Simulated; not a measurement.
**ZnC3: one candidate of a structure search**

Aim: relax a trial structure of ZnC3 and see where it ends.

Program: an electronic-structure code. Level of theory: DFT PBE, scalar-relativistic, plane waves, PAW. These are calculated values, not measurements.

### 1 Starting point

It takes space group P6/mmm (No. 191, hexagonal). Conventional cell: a = 3.350 Å, b = 3.350 Å, c = 4.518 Å, α = 90.00°, β = 90.00°, γ = 120.00°. Zn (site symmetry 6/mmm) has 12 C at 2.81 Å as nearest neighbours. C (site symmetry mmm) is surrounded by 4 C at 1.67 Å.

As a file:

```
Zn C
1.0
     3.34984    0.00000    0.00000
    -1.67492    2.90104    0.00000
     0.00000    0.00000    4.51802
Zn C
1 3
Direct
  0.00000 0.00000 0.50000
  0.50000 0.00000 0.00000
  0.00000 0.50000 0.00000
  0.50000 0.50000 0.00000
```

Recipe of the guess: random cell by space group and Wyckoff sites (P6/mmm, No. 191). Lengths come from tabulated atomic sizes and are only a guess.

### 2 Probe: one point on a coarse mesh

File input.yaml:

```yaml
crystal:
  lattice:
    - [3.34983532, 0.0, 0.0]
    - [-1.67491766, 2.90104249, 0.0]
    - [0.0, 0.0, 4.51802427]
  atoms:
    - { symbol: Zn, position: [0.0, 0.0, 0.5] }
    - { symbol: C, position: [0.5, 0.0, 0.0] }
    - { symbol: C, position: [0.0, 0.5, 0.0] }
    - { symbol: C, position: [0.5, 0.5, 0.0] }
basis:
  ecutwfc: 420
kpoints:
  mp_grid: { grid: [6, 6, 4] }
hamiltonian:
  xc: pbe
scf:
  occupations: { method: gaussian, width: 0.1 }
  lower_state_search: "off"
output:
  forces: true
  stress: true
  eigenvalues: true
```

Started as:

```sh
$ dft run input.yaml --threads 1 --pin off --max-ram 2560MiB --backend cpu --events-out ev --progress --plain --runs-dir out
```

The program printed (excerpt; [...] marks lines left out):

```text
[...]
SCF converged after 8 iterations
Free energy (F): -4062.275949 eV
[...]
E sigma→0 (E₀):  -4062.269182 eV
Entropy (-TS):   -0.013534 eV (-3.383 meV/atom)
Fermi energy:    8.177684 eV
[...]
--- Forces (eV/Å), atoms counted from 1 ---
  atom   1  Zn     0.00000000     0.00000000     0.00000000
  atom   2  C      0.00000000    -0.00000000     0.00000000
  atom   3  C      0.00000000    -0.00000000     0.00000000
  atom   4  C      0.00000000     0.00000000     0.00000000
[...]
--- Stress (GPa, compression-positive) ---
      -16.887022       0.000000       0.000000
       -0.000000     -16.887022       0.000000
        0.000000       0.000000       4.661218
  P = ⅓ Tr σ = -9.7043 GPa (-97.043 kbar)
--- Band table (eV; the first three rows and the last of 21) ---
  k-point 0: bands = ["-10.3663", "-2.5035", "0.8523", "1.4512", "1.5536", "1.5536", "1.6873", "1.6873", "3.1159", "3.1159", "4.2658", "5.4380", "5.4380", "11.5757", "11.5757", "16.6582"]
[...]
```

Run time: 2.2 s. Hardware: 1 thread of Arm Neoverse N1, shared host; peak memory 0.28 GiB.

From the probe: pressure -9.7 GPa, largest force 0.00 eV/Å, gap on this mesh none (metal). A guess like this is first relaxed loosely on the coarse mesh.

### 3 Spin check on a coarse mesh

input.yaml, as its differences from that of step 2:

```diff
@@ -7,5 +7,5 @@
     - { symbol: Zn, position: [0.0, 0.0, 0.5] }
-    - { symbol: C, position: [0.5, 0.0, 0.0] }
-    - { symbol: C, position: [0.0, 0.5, 0.0] }
-    - { symbol: C, position: [0.5, 0.5, 0.0] }
+    - { symbol: C, position: [0.5, 0.0, 0.0], spin: 1.0 }
+    - { symbol: C, position: [0.0, 0.5, 0.0], spin: 1.0 }
+    - { symbol: C, position: [0.5, 0.5, 0.0], spin: 1.0 }
 basis:
@@ -23 +23,4 @@
   eigenvalues: true
+  populations: true
+magnetization:
+  spin_polarized: true
```

Started as:

```sh
$ dft run input.yaml --threads 1 --pin off --max-ram 2560MiB --backend cpu --events-out ev --progress --plain --runs-dir out
```

The program printed (excerpt; [...] marks lines left out):

```text
[...]
SCF converged after 17 iterations
Magnetization: -0.0000 μB (12.0000 up, 12.0000 down)
Absolute magnetization: 0.0000 μB (∫|ρ↑−ρ↓|, with the PAW one-centre terms)
Spin contamination: 0.0000 ħ² per cell (⟨S²⟩ above its minimum at these occupations)
[...]
  k-point 0 ↑: bands = ["-10.3663", "-2.5035", "0.8523", "1.4513", "1.5537", "1.5537", "1.6874", "1.6874", "3.1159", "3.1159", "4.2659", "5.4380", "5.4380", "11.5757", "11.5757", "16.6582", "16.7602", "19.4598"]
[...]
--- Löwdin populations: 4 sites ---
  site symbol       q [e]    m [muB]
     0     Zn     11.3066     0.0000
     1      C      4.1533    -0.0000
     2      C      4.1533    -0.0000
     3      C      4.1533    -0.0000
  spilling = 0.009726 (of n_electrons = 24.000000)
```

Wall time 7.8 s (1 thread of Arm Neoverse N1, shared host); peak memory 0.3 GiB.

Site by site:

```
atom  Löwdin electrons
 Zn1             11.31
  C2              4.15
  C3              4.15
  C4              4.15
```

The Löwdin counts miss 0.23 of the 24 electrons, which the atomic orbitals do not span, so they are no charges.

The same cell is solved with trial moments on C. The largest site moment that stays is 0.00 μB and the cell's total 0.00 μB. The workflow keeps spin only above 0.25 μB on a site, so the next run goes without spin.

[end of part 1 of 4]
